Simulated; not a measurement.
# IrRu3: the cost of one run

Method: DFT PBE, scalar-relativistic, plane waves, PAW.

## (1) The starting structure

It takes space group Cmmm (No. 65, orthorhombic). Conventional cell: a = 5.407 Å, b = 7.651 Å, c = 2.703 Å, α = 90.00°, β = 90.00°, γ = 90.00°. Around Ru (site symmetry 2/m) lie 8 Ru at 2.70 Å and 4 Ir at 2.70 Å. Ru (site symmetry mmm) is surrounded by 10 Ru at 2.70 Å and 2 Ir at 2.70 Å. Ir (site symmetry mmm) is surrounded by 2 Ir at 2.70 Å and 10 Ru at 2.70 Å.

Coordinates:

```cif
data_structure
_symmetry_space_group_name_H-M 'P 1'
_symmetry_Int_Tables_number 1
_cell_length_a 4.6844
_cell_length_b 4.6844
_cell_length_c 2.7029
_cell_angle_alpha 90.000
_cell_angle_beta 90.000
_cell_angle_gamma 109.499
_cell_volume 55.91
loop_
_atom_site_label
_atom_site_type_symbol
_atom_site_fract_x
_atom_site_fract_y
_atom_site_fract_z
_atom_site_occupancy
Ru1 Ru 0.00000 0.50000 0.00000 1
Ru2 Ru 0.50000 0.50000 0.50000 1
Ru3 Ru 0.50000 0.00000 0.00000 1
Ir1 Ir 0.00000 0.00000 0.50000 1
```

It is the end of an earlier relaxation with the same method, from a generated guess; it is a trial structure. At a tolerance of 0.05 Å it has space group Cmmm (No. 65); it has 13.98 Å³/atom, an uncorrected energy of +0.03 eV/atom over the elements and, on its mesh, gap none (metal).

## (2) Volume × 0.97

File input.yaml:

```yaml
crystal:
  lattice:
    - [2.6763240356, -3.7868111825, 0.0]
    - [2.6763240356, 3.7868111825, 0.0]
    - [0.0, 0.0, 2.6755540293]
  atoms:
    - { symbol: Ru, position: [0.0, 0.5, 0.0] }
    - { symbol: Ru, position: [0.5, 0.5, 0.5] }
    - { symbol: Ru, position: [0.5, 0.0, 0.0] }
    - { symbol: Ir, position: [0.0, 0.0, 0.5] }
basis:
  ecutwfc: 420
kpoints:
  mp_grid: { grid: [10, 10, 16] }
hamiltonian:
  xc: pbe
scf:
  occupations: { method: gaussian, width: 0.1 }
output:
  forces: true
  stress: true
  eigenvalues: true
relax:
  adjacent_minimum: "off"
  f_tol: 0.01
  max_steps: 30
  cell: { stress_tol: 0.1, fix: [volume] }
```

Started as:

```
$ dft run input.yaml --threads 1 --pin off --max-ram 2560MiB --backend cpu --events-out ev --progress --plain --runs-dir out
```

Q: Estimate wall time and peak memory on 1 thread of Intel Xeon 6975P-C (Granite Rapids), shared host.

About 32 s, with a peak of 0.71 GiB.
